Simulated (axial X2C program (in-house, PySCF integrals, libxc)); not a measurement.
# PdS: from the state search to constants, part 2 of 2

Computed with an in-house X2C program for linear molecules on PySCF integrals; all-electron X2C, Pd dyall-v3z, S dyall-v3z. Earlier steps stand in the parts before.

**10. PBE0, 2c**

State followed: Ω = 1 (excess of +ω over −ω: ω = -1/2, ω = 3/2). The scan is laid around 2.113 Å, a first estimate of the minimum, and this SCF restarts from the orbitals of the search.

The SCF at the reference distance of 2.113 Å:

```text
two-component X2C + atomic mean field  PBE0
basis functions 173  fitting functions 955  grid points 5079
iter        total energy     max residual
   1      -5442.023334152     9.39e-01
   2      -5442.045269384     1.14e-03
   3      -5442.045272267     2.85e-04
   4      -5442.045271174     4.31e-04
   5      -5442.045272706     2.75e-04
   6      -5442.045273800     1.35e-05
   7      -5442.045273804     3.57e-06
   8      -5442.045273805     1.56e-06
converged
one-electron -7870.92457388  Coulomb 2417.78958765  exact exchange -41.93733255  xc functional -128.61607567  nuclear repulsion 184.32296604  atomic mean-field constant -2.67984540
```

Along the bond, energies from the lowest point:

| R (Å) | E (eV) | μ (D) | HOMO (eV) | LUMO (eV) | iterations |
| --- | --- | --- | --- | --- | --- |
| 1.838 | 0.9886 | -2.49 | -6.28 | -3.46 | 14 |
| 1.923 | 0.3955 | -2.63 | -6.31 | -3.54 | 14 |
| 1.986 | 0.1494 | -2.71 | -6.34 | -3.59 | 14 |
| 2.050 | 0.0281 | -2.78 | -6.36 | -3.65 | 15 |
| 2.113 | 0.0000 | -2.84 | -6.38 | -3.70 | 8 |
| 2.187 | 0.0525 | -2.88 | -6.40 | -3.76 | 15 |
| 2.261 | 0.1685 | -2.90 | -6.41 | -3.82 | 16 |
| 2.356 | 0.3752 | -2.89 | -6.42 | -3.89 | 16 |
| 2.472 | 0.6705 | -2.87 | -6.42 | -3.94 | 19 |
| 2.641 | 1.1019 | -3.00 | -6.43 | -3.95 | 19 |

Dipoles are positive if S is the positive end.

Outer spinors at the reference distance:

```json
{"ω": "1/2", "occupied": "yes", "ε (eV)": "-19.81", "atomic character": "71% S s, 10% Pd d, 10% Pd p", "λ mixture": "100% σ"}
{"ω": "-1/2", "occupied": "yes", "ε (eV)": "-18.11", "atomic character": "68% S s, 12% Pd d, 10% Pd p", "λ mixture": "100% σ"}
{"ω": "1/2", "occupied": "yes", "ε (eV)": "-10.34", "atomic character": "51% Pd d, 42% S p, 4% S s", "λ mixture": "99% σ, 1% π"}
{"ω": "-1/2", "occupied": "yes", "ε (eV)": "-10.05", "atomic character": "64% Pd d, 32% S p", "λ mixture": "82% π, 18% σ"}
{"ω": "3/2", "occupied": "yes", "ε (eV)": "-9.88", "atomic character": "62% Pd d, 35% S p", "λ mixture": "100% π"}
{"ω": "-1/2", "occupied": "yes", "ε (eV)": "-9.77", "atomic character": "49% Pd d, 43% S p, 5% S s", "λ mixture": "82% σ, 18% π"}
{"ω": "-3/2", "occupied": "yes", "ε (eV)": "-8.41", "atomic character": "89% Pd d, 10% S p", "λ mixture": "57% δ, 43% π"}
{"ω": "1/2", "occupied": "yes", "ε (eV)": "-8.33", "atomic character": "70% Pd d, 25% S p", "λ mixture": "98% π, 2% σ"}
{"ω": "-3/2", "occupied": "yes", "ε (eV)": "-7.98", "atomic character": "80% Pd d, 17% S p", "λ mixture": "57% π, 43% δ"}
{"ω": "3/2", "occupied": "yes", "ε (eV)": "-7.90", "atomic character": "96% Pd d, 3% S p", "λ mixture": "96% δ, 4% π"}
{"ω": "5/2", "occupied": "yes", "ε (eV)": "-7.85", "atomic character": "100% Pd d", "λ mixture": "100% δ"}
{"ω": "-5/2", "occupied": "yes", "ε (eV)": "-7.52", "atomic character": "100% Pd d", "λ mixture": "100% δ"}
{"ω": "-1/2", "occupied": "yes", "ε (eV)": "-7.42", "atomic character": "53% S p, 38% Pd d, 4% Pd p", "λ mixture": "99% π, 1% σ"}
{"ω": "3/2", "occupied": "yes", "ε (eV)": "-7.27", "atomic character": "48% S p, 43% Pd d, 4% Pd p", "λ mixture": "96% π, 4% δ"}
{"ω": "1/2", "occupied": "yes", "ε (eV)": "-6.61", "atomic character": "38% Pd d, 38% S p, 21% Pd s", "λ mixture": "97% σ, 3% π"}
{"ω": "-1/2", "occupied": "yes", "ε (eV)": "-6.38", "atomic character": "37% Pd d, 36% S p, 24% Pd s", "λ mixture": "99% σ, 1% π"}
{"ω": "1/2", "occupied": "no", "ε (eV)": "-3.70", "atomic character": "56% S p, 30% Pd d, 9% Pd p", "λ mixture": "98% π, 2% σ"}
{"ω": "-3/2", "occupied": "no", "ε (eV)": "-3.60", "atomic character": "55% S p, 32% Pd d, 9% Pd p", "λ mixture": "100% π"}
{"ω": "1/2", "occupied": "no", "ε (eV)": "-2.25", "atomic character": "56% Pd s, 32% Pd p, 7% S p", "λ mixture": "100% σ"}
{"ω": "-1/2", "occupied": "no", "ε (eV)": "-1.93", "atomic character": "53% Pd s, 33% Pd p, 8% S p", "λ mixture": "100% σ"}
```

PBE0 fields in the half plane through the axis: z from -2.4 to 4.5 Å across, distance from the axis 0.15 to 2.25 Å upwards; Pd lies at z = 0 and S at z = 2.113 Å; the ELF is damped to zero where the density is low.

log10 density (e/bohr³). Ten even steps from ' ' (-4.80 ) to '@' (1.76 ):
```
      ....::::::::::::::::::::::::::::......    
    ....::::----------------------::::::::....  
  ....::::------====--------------------::::....
  ..::::----==========================----::::..
  ..::----==++++++++++====++++++++++====--::::..
....::--==++++******++++++++++++++++++==----::..
..::::--==++**######**++++**********++====--::::
..::----==++##%%@@%%##******##@@##**++++==--::::
```

ELF. Ten even steps from '0' (0.00 ) to '9' (0.92 ):
```
000000001100000000000000
000000111111111222100000
000000112222234444421000
000000122222456777653100
000001234322578899875310
000001356532688899987420
000002687852681118998520
000014817273645774998630
```

Re = 2.104 Å, ωe = 443 cm⁻¹, ωexe = 1.87 cm⁻¹, Be = 0.1551 cm⁻¹, De = 2.71 eV, μ = -2.83 D.

**11. HF, 2c**

The SCF at the reference distance of 2.113 Å:

```text
two-component X2C + atomic mean field  HF
basis functions 173  fitting functions 955  grid points 5079
iter        total energy     max residual
   1      -5439.241195784     3.66e-01
   2      -5439.273066080     7.17e-03
   3      -5439.275736369     6.39e-03
   4      -5439.276682377     3.69e-03
   5      -5439.277356624     1.66e-03
   6      -5439.277657879     1.82e-03
   7      -5439.277820172     1.31e-03
   8      -5439.277935847     1.06e-03
   9      -5439.277992438     9.48e-04
  10      -5439.278037101     9.23e-04
  11      -5439.278041498     9.25e-04
  12      -5439.277965039     7.32e-04
  13      -5439.277879197     3.41e-04
  14      -5439.277866294     2.83e-04
  15      -5439.277872012     2.68e-04
  16      -5439.277890191     2.26e-04
  17      -5439.277910172     1.79e-04
  18      -5439.277926026     1.11e-04
  19      -5439.277931532     6.58e-05
  20      -5439.277933129     2.71e-05
  21      -5439.277933346     1.43e-05
  22      -5439.277933405     5.58e-06
  23      -5439.277933415     3.91e-06
  24      -5439.277933417     2.52e-06
converged
one-electron -7872.29506776  Coulomb 2419.31127547  exact exchange -167.93726176  xc functional 0.00000000  nuclear repulsion 184.32296604  atomic mean-field constant -2.67984540
```

Re = 2.175 Å, ωe = 351 cm⁻¹, ωexe = 5.46 cm⁻¹, Be = 0.1451 cm⁻¹, De = 0.493 eV, μ = -2.73 D.

**12. PBE50, 2c**

Output at 2.113 Å:

```text
two-component X2C + atomic mean field  PBE50
basis functions 173  fitting functions 955  grid points 5079
iter        total energy     max residual
   1      -5442.117133394     1.23e-01
   2      -5442.121158474     7.05e-03
   3      -5442.117908054     1.69e-02
   4      -5442.122097031     9.47e-04
   5      -5442.122142875     6.41e-04
   6      -5442.122159328     4.41e-04
   7      -5442.122167728     1.57e-04
   8      -5442.122170160     8.31e-05
   9      -5442.122171568     6.29e-05
  10      -5442.122172385     4.54e-05
  11      -5442.122172999     2.38e-05
  12      -5442.122173199     1.06e-05
  13      -5442.122173237     7.36e-06
  14      -5442.122173245     6.59e-06
  15      -5442.122173254     5.45e-06
  16      -5442.122173263     4.59e-06
  17      -5442.122173272     1.89e-06
  18      -5442.122173274     6.41e-07
  19      -5442.122173275     2.73e-07
converged
one-electron -7871.96678570  Coulomb 2418.89990873  exact exchange -83.91954351  xc functional -86.77887342  nuclear repulsion 184.32296604  atomic mean-field constant -2.67984540
```

Re = 2.096 Å, ωe = 451 cm⁻¹, ωexe = 2.14 cm⁻¹, Be = 0.1562 cm⁻¹, De = 2.21 eV, μ = -3.11 D.

**13. r2SCAN0, 2c**

Output at 2.113 Å:

```text
two-component X2C + atomic mean field  r2SCAN0
basis functions 173  fitting functions 955  grid points 5079
iter        total energy     max residual
   1      -5442.445421786     9.10e-02
   2      -5442.447946971     4.16e-03
   3      -5442.445669165     1.39e-02
   4      -5442.448203250     5.92e-04
   5      -5442.448212144     3.18e-04
   6      -5442.448216179     2.16e-04
   7      -5442.448218767     1.01e-04
   8      -5442.448220169     6.41e-05
   9      -5442.448220830     3.31e-05
  10      -5442.448221063     6.97e-06
  11      -5442.448221077     3.61e-06
  12      -5442.448221078     1.11e-06
converged
one-electron -7871.19800612  Coulomb 2418.10071167  exact exchange -41.94962012  xc functional -129.04442714  nuclear repulsion 184.32296604  atomic mean-field constant -2.67984540
```

Re = 2.091 Å, ωe = 454 cm⁻¹, ωexe = 1.94 cm⁻¹, Be = 0.157 cm⁻¹, De = 2.75 eV, μ = -2.94 D.

**14. Correlated methods, 2c**

Correlated methods: 16 electrons correlated (frozen shells, counted by type: Pd 4 s, 3 p, 1 d; S 2 s, 1 p), 242 virtual spinors in MP2.

MP2: No constants are quoted: the points don't follow one smooth fit.

**15. A higher determinant, 2c**

State: Ω = 2 (excess of +ω over −ω: ω = 1/2, ω = 3/2).

Output at the reference distance:

```text
two-component X2C + atomic mean field  PBE0
basis functions 173  fitting functions 955  grid points 5079
iter        total energy     max residual
   1      -5442.012345202     9.34e-01
   2      -5442.033971765     1.13e-03
   3      -5442.033974879     2.04e-04
   4      -5442.033974918     2.40e-04
   5      -5442.033975682     1.76e-04
   6      -5442.033976244     9.80e-06
   7      -5442.033976250     5.31e-06
   8      -5442.033976253     2.97e-06
   9      -5442.033976254     9.61e-07
converged
one-electron -7870.84305007  Coulomb 2417.74300026  exact exchange -41.94720594  xc functional -128.62984114  nuclear repulsion 184.32296604  atomic mean-field constant -2.67984540
```

| R (Å) | E above the lowest PBE0 point (eV) |
| --- | --- |
| 1.838 | 1.510 |
| 1.923 | 0.850 |
| 1.986 | 0.555 |
| 2.050 | 0.385 |
| 2.113 | 0.307 |
| 2.187 | 0.303 |
| 2.261 | 0.362 |
| 2.356 | 0.498 |
| 2.472 | 0.718 |

Re = 2.153 Å, ωe = 391 cm⁻¹, ωexe = 1.92 cm⁻¹, Be = 0.148 cm⁻¹, μ = -3.78 D. Te = 0.30 eV.

**16. The 2c curves together**

Energy (eV) of the followed determinant, 2c, from each level's lowest point:

| R (Å) | PBE0 | HF | MP2 | PBE50 | r2SCAN0 |
| --- | --- | --- | --- | --- | --- |
| 1.838 | 0.989 | 1.293 | 0.844 | 0.945 | 0.916 |
| 1.923 | 0.396 | 0.607 | 0.460 | 0.367 | 0.347 |
| 1.986 | 0.149 | 0.299 | 0.091 | 0.131 | 0.118 |
| 2.050 | 0.028 | 0.115 | 0.000 | 0.019 | 0.013 |
| 2.113 | 0.000 | 0.024 | 0.008 | 0.000 | 0.000 |
| 2.187 | 0.053 | 0.000 | 0.112 | 0.061 | 0.069 |
| 2.261 | 0.169 | 0.032 | 0.293 | 0.187 | 0.199 |
| 2.356 | 0.375 | 0.115 | 0.594 | 0.398 | 0.421 |
| 2.472 | 0.670 | 0.227 | 0.990 | 0.692 | 0.731 |
| 2.641 | 1.102 | 0.373 | 1.490 | 1.106 | 1.183 |

Time for the job: 3.2 min (1 thread of Arm Neoverse N1, shared host); peak memory 0.35 GiB.

**17. What came out**

The summary covers parts 1 to 2.

Lowest determinant that the search found at its distance, spin-free: M_S = 1, Λ = 0 (beyond closed shells: π+α, π-α).

Lowest determinant that the search found at its distance, 2c: Ω = 1 (excess of +ω over −ω: ω = -1/2, ω = 3/2).

```csv
Hamiltonian,level,Re (Å),ωe (cm⁻¹),De (eV),μ (D)
spin-free,PBE0,2.103,444,2.70,-2.80
spin-free,HF,2.180,341,0.574,-2.56
spin-free,MP2,2.067,496,2.57,n/a
spin-free,PBE50,2.095,449,2.20,-3.05
spin-free,r2SCAN0,2.090,455,2.75,-2.91
2c,PBE0,2.104,443,2.71,-2.83
2c,HF,2.175,351,0.493,-2.73
2c,PBE50,2.096,451,2.21,-3.11
2c,r2SCAN0,2.091,454,2.75,-2.94
```

Dipoles are positive if S is the positive end. No constants: 2c MP2 (the points don't follow one smooth fit).

Time per point (s) on 1 thread of Arm Neoverse N1, shared host (2c runs); the times are rough: PBE0 1.5, HF 1.7, PBE50 1.9, r2SCAN0 2.

**Reading.** At PBE0, going from spin-free to two-component changes Re by +2 mÅ, ωe by -0.2 %, which is small (part of it comes from the scalar share of the two-electron terms). It costs about 1.7 times the time. De moves by +0.01 eV; both De rest on single-determinant atoms, which can miss part of an open shell's spin–orbit lowering.

De refers to Pd + S, each in the lowest determinant found, which need not be this curve's own limit. Each curve is one determinant whose occupation by symmetry is held fixed; it was picked as the lowest of a PBE0 search that is not exhaustive. De is counted from the lowest determinant-based energies of the atoms at the same level, without counterpoise correction. Density functionals use the spin component along the axis (collinear). The meta-GGAs lack a current-density term, which matters for open shells with orbital currents, atoms included. With several unpaired electrons one determinant need not be a pure state.

Run times: 13 timed runs behind this (inputs of 2 atoms) took 5.8 to 34 s of wall time each (median 14 s), on one thread of Arm Neoverse N1. The machines were shared with other jobs.
